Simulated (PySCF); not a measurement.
# C3H9BO (BMe2(OMe)) at 6 levels

We compute a comparison of 6 runs (HF/STO-3G, HF/3-21G, HF/6-31G**, B3LYP/6-31G*, PBE/pcseg-1, PBE0/def2-SVP) of C3H9BO (BMe2(OMe)). Input form: a Python script.

The calculation is run with PySCF 2.14.0.

### 1 Starting point

C3H9BO: 14 atoms, total charge 0, spin state singlet. SMILES: `COB(C)C`. Geometry: relaxed at GFN2-xTB.

Bond lengths: B1–C2 1.599 Å, B1–C6 1.591 Å, B1–O10 1.336 Å, O10–C11 1.404 Å, C2–H3 1.089 Å, C2–H4 1.085 Å, C2–H5 1.089 Å, C6–H7 1.088 Å, C6–H8 1.086 Å, C6–H9 1.088 Å, C11–H12 1.092 Å, C11–H13 1.093 Å, C11–H14 1.092 Å. Some angles: C2–B1–C6 120.4°, C2–B1–O10 123.7°, C6–B1–O10 115.8°, B1–O10–C11 126.3°, B1–C2–H3 111.6°, B1–C2–H4 112.4°, B1–C2–H5 111.1°, B1–C6–H7 110.8°, B1–C6–H8 112.3°, B1–C6–H9 111.2°.

### 2 Energy and forces at HF/STO-3G (run 1)

Input file input.py:

```python
from pyscf import gto

molecule = gto.M(
    atom=[
    ('B', (-0.106320, 0.372480, -0.162520)),
    ('C', (1.450340, 0.035110, -0.304190)),
    ('H', (1.910370, -0.151890, 0.665170)),
    ('H', (2.006670, 0.838560, -0.776430)),
    ('H', (1.603910, -0.862930, -0.900810)),
    ('C', (-0.689720, 1.738950, -0.731400)),
    ('H', (-0.243550, 2.590840, -0.222390)),
    ('H', (-1.766960, 1.808190, -0.613250)),
    ('H', (-0.458520, 1.855460, -1.787980)),
    ('O', (-0.991170, -0.438840, 0.423320)),
    ('C', (-0.720140, -1.695120, 0.989820)),
    ('H', (0.332960, -1.809470, 1.255370)),
    ('H', (-0.993850, -2.479160, 0.278670)),
    ('H', (-1.334040, -1.802190, 1.886620)),
],
    basis='sto-3g',
    verbose=3,
    max_memory=1860,
)

mf = molecule.RHF()
mf.conv_tol = 1e-10
mf.kernel()
if not mf.converged:
    mf = mf.newton().run(mf.mo_coeff, mf.mo_occ)

etot = mf.e_tot
print(f'total energy: {etot:.8f} hartree')
grad = mf.nuc_grad_method().kernel()
dip = mf.dip_moment()
pop, q = mf.mulliken_pop()
```

Command:

```
$ OMP_NUM_THREADS=1 python input.py
```

Log:

```text
converged SCF energy = -215.753465803664
total energy: -215.75346580 hartree
--------------- RHF gradients ---------------
         x                y                z
0 B    -0.0059046209     0.0001905512     0.0010891800
1 C    -0.0001504193     0.0031002374    -0.0019080107
2 H     0.0017703751    -0.0007590910     0.0025395407
3 H     0.0029648048     0.0010269458    -0.0007981611
4 H     0.0008346816    -0.0023110957    -0.0014357175
5 C     0.0014345324    -0.0016482824     0.0005434178
6 H     0.0002842478     0.0024803881     0.0002470496
7 H    -0.0020348722     0.0001023752     0.0002856018
8 H     0.0001378015     0.0015188559    -0.0022428117
9 O     0.0102208713    -0.0235140900     0.0087705438
10 C    -0.0089715643     0.0097369354    -0.0019512063
11 H     0.0001998154     0.0036080292    -0.0020005436
12 H    -0.0004228551     0.0037054374    -0.0013902884
13 H    -0.0003627983     0.0027628035    -0.0017485944
----------------------------------------------
Dipole moment(X, Y, Z, Debye):  0.51556, -1.27177,  0.52936
 ** Mulliken pop  **
pop of  0 B 1s            1.99083
pop of  0 B 2s            0.85502
pop of  0 B 2px           0.68441
pop of  0 B 2py           0.62598
pop of  0 B 2pz           0.38973
pop of  1 C 1s            1.99191
pop of  1 C 2s            1.20476
pop of  1 C 2px           1.10375
pop of  1 C 2py           1.00758
pop of  1 C 2pz           0.99829
pop of  2 H 1s            0.95150
pop of  3 H 1s            0.94660
pop of  4 H 1s            0.95020
pop of  5 C 1s            1.99189
pop of  5 C 2s            1.20320
pop of  5 C 2px           1.01389
pop of  5 C 2py           1.07895
pop of  5 C 2pz           1.01254
pop of  6 H 1s            0.94844
pop of  7 H 1s            0.94868
pop of  8 H 1s            0.94894
pop of  9 O 1s            1.99705
pop of  9 O 2s            1.76935
pop of  9 O 2px           1.69895
pop of  9 O 2py           1.26417
pop of  9 O 2pz           1.59139
pop of  10 C 1s           1.99229
pop of  10 C 2s           1.17501
pop of  10 C 2px          1.03219
pop of  10 C 2py          0.84166
pop of  10 C 2pz          1.00522
pop of  11 H 1s           0.93067
pop of  12 H 1s           0.92936
pop of  13 H 1s           0.92558
 ** Mulliken atomic charges  **
charge of    0B =      0.45403
charge of    1C =     -0.30629
charge of    2H =      0.04850
charge of    3H =      0.05340
charge of    4H =      0.04980
charge of    5C =     -0.30047
charge of    6H =      0.05156
charge of    7H =      0.05132
charge of    8H =      0.05106
charge of    9O =     -0.32092
charge of   10C =     -0.04637
charge of   11H =      0.06933
charge of   12H =      0.07064
charge of   13H =      0.07442
```

It took 2.9 s on 1 thread of Intel Xeon at 2.70GHz, shared host; peak memory 0.12 GiB.

### 3 Energy and gradient at HF/3-21G (run 2)

Input file input.py:

```python
from pyscf import gto, scf

mol = gto.M(
    atom='''
B       -0.106320       0.372480      -0.162520
C        1.450340       0.035110      -0.304190
H        1.910370      -0.151890       0.665170
H        2.006670       0.838560      -0.776430
H        1.603910      -0.862930      -0.900810
C       -0.689720       1.738950      -0.731400
H       -0.243550       2.590840      -0.222390
H       -1.766960       1.808190      -0.613250
H       -0.458520       1.855460      -1.787980
O       -0.991170      -0.438840       0.423320
C       -0.720140      -1.695120       0.989820
H        0.332960      -1.809470       1.255370
H       -0.993850      -2.479160       0.278670
H       -1.334040      -1.802190       1.886620
''',
    verbose=4,
    charge=0,
    max_memory=1860,
    spin=0,
    basis='3-21g',
)

mf = scf.RHF(mol)
mf.conv_tol = 1e-10
mf.kernel()
if not mf.converged:
    mf = mf.newton().run(mf.mo_coeff, mf.mo_occ)

e_tot = mf.e_tot
print('E = %.10f Eh' % e_tot)
grad = mf.nuc_grad_method().kernel()
dip = mf.dip_moment()
pop, q = mf.mulliken_pop()
```

Command:

```
$ OMP_NUM_THREADS=1 python input.py
```

Log:

```text
PySCF version 2.14.0

[... 68 lines left out ...]
converged SCF energy = -217.251961047127
[... 12 lines left out ...]
Dipole moment(X, Y, Z, Debye):  0.99766, -1.60915,  0.60448
[... 78 lines left out ...]
charge of   13H =      0.21150
```

Run time: 5.1 s. Hardware: 1 thread of Intel Xeon at 2.70GHz, shared host; peak memory 0.13 GiB.

Runs 3 to 5 aren't shown in full; the table further down has their settings and results.

### 4 Energy and forces at PBE0/def2-SVP (run 6)

Input file run.py:

```python
# BMe2(OMe)
import pyscf.grad
from pyscf import gto, dft

molecule = gto.Mole()
molecule.atom = '''
B     -0.200916     0.703885    -0.307118
C      2.740745     0.066348    -0.574836
H      3.610076    -0.287031     1.256989
H      3.792057     1.584649    -1.467240
H      3.030951    -1.630701    -1.702284
C     -1.303382     3.286139    -1.382146
H     -0.460243     4.895978    -0.420256
H     -3.339070     3.416984    -1.158875
H     -0.866477     3.506311    -3.378793
O     -1.873040    -0.829287     0.799959
C     -1.360867    -3.203313     1.870489
H      0.629203    -3.419403     2.372305
H     -1.878104    -4.684933     0.526610
H     -2.520970    -3.405646     3.565195
'''
molecule.basis = 'def2-svp'
molecule.max_memory = 1860
molecule.verbose = 3
molecule.spin = 0
molecule.unit = 'bohr'
molecule.charge = 0
molecule.build()

myscf = dft.RKS(molecule)
myscf.xc = 'pbe0'
myscf.grids.level = 5
myscf.conv_tol = 1e-10
myscf.kernel()
if not myscf.converged:
    myscf = myscf.newton().run(myscf.mo_coeff, myscf.mo_occ)

energy = myscf.e_tot
print('E(%s) = %.9f' % ('PBE0', energy))
grad = myscf.Gradients().kernel()
myscf.analyze()
```

Command:

```
$ OMP_NUM_THREADS=1 python run.py
```

Log:

```text
converged SCF energy = -219.437426789606
[... 12 lines left out ...]
MO #3   energy= -10.2000179890648  occ= 2
[... 13 lines left out ...]
MO #17  energy= -0.369394490760544 occ= 2
[... 13 lines left out ...]
MO #31  energy= 0.184921571517454  occ= 0
[... 13 lines left out ...]
MO #45  energy= 0.635597563721119  occ= 0
[... 13 lines left out ...]
MO #59  energy= 0.972687504727021  occ= 0
[... 13 lines left out ...]
MO #73  energy= 1.53272962041573   occ= 0
[... 13 lines left out ...]
MO #87  energy= 1.9514169071679    occ= 0
[... 13 lines left out ...]
MO #101 energy= 2.60646832494939   occ= 0
[... 13 lines left out ...]
MO #115 energy= 3.48768393135092   occ= 0
[... 15 lines left out ...]
Dipole moment(X, Y, Z, Debye):  0.69790, -1.33016,  0.50644
```

It took 85 s on 1 thread of Intel Xeon at 2.70GHz, shared host; peak memory 1.2 GiB.

### 5 The series

| run | level | Cartesian functions | integration grid | energy (Eh) | dipole moment (D) | HOMO energy (eV) | LUMO energy (eV) | wall time |
| --- | --- | --- | --- | --- | --- | --- | --- | --- |
| 1 | HF/STO-3G | no | – | -215.753466 | 1.47 | -9.47 | 8.81 | 2.9 s |
| 2 | HF/3-21G | no | – | -217.251961 | 1.99 | -11.16 | 5.13 | 5.1 s |
| 3 | HF/6-31G** (spherical functions) | no | – | -218.459265 | 1.62 | -11.26 | 5.14 | 26 s |
| 4 | B3LYP/6-31G* (Cartesian functions) | yes | 5 | -219.870557 | 1.52 | -7.38 | 0.98 | 69 s |
| 5 | PBE/pcseg-1 | no | 5 | -219.521523 | 1.61 | -6.46 | -0.19 | 94 s |
| 6 | PBE0/def2-SVP | no | 5 | -219.437427 | 1.59 | -7.82 | 0.93 | 85 s |

### 6 What came out

```
                       quantity          value
            run 6: total energy  -219.43743 Eh
           run 6: dipole moment         1.59 D
             run 6: HOMO energy       -7.82 eV
             run 6: LUMO energy        0.93 eV
           run 6: HOMO–LUMO gap        8.75 eV
run 6: largest force on an atom     1.375 eV/Å
```

The dipole moment (its size) runs from 1.47 D (HF/STO-3G) to 1.99 D (HF/3-21G). The HOMO–LUMO gap runs from 6.27 eV (PBE/pcseg-1) to 18.28 eV (HF/STO-3G). The two ends differ in method and basis. Totals of different functionals can't be ranked against each other. In run 1 the basis is minimal, so the values are rough. All runs together took 4.7 min, the longest 94 s.
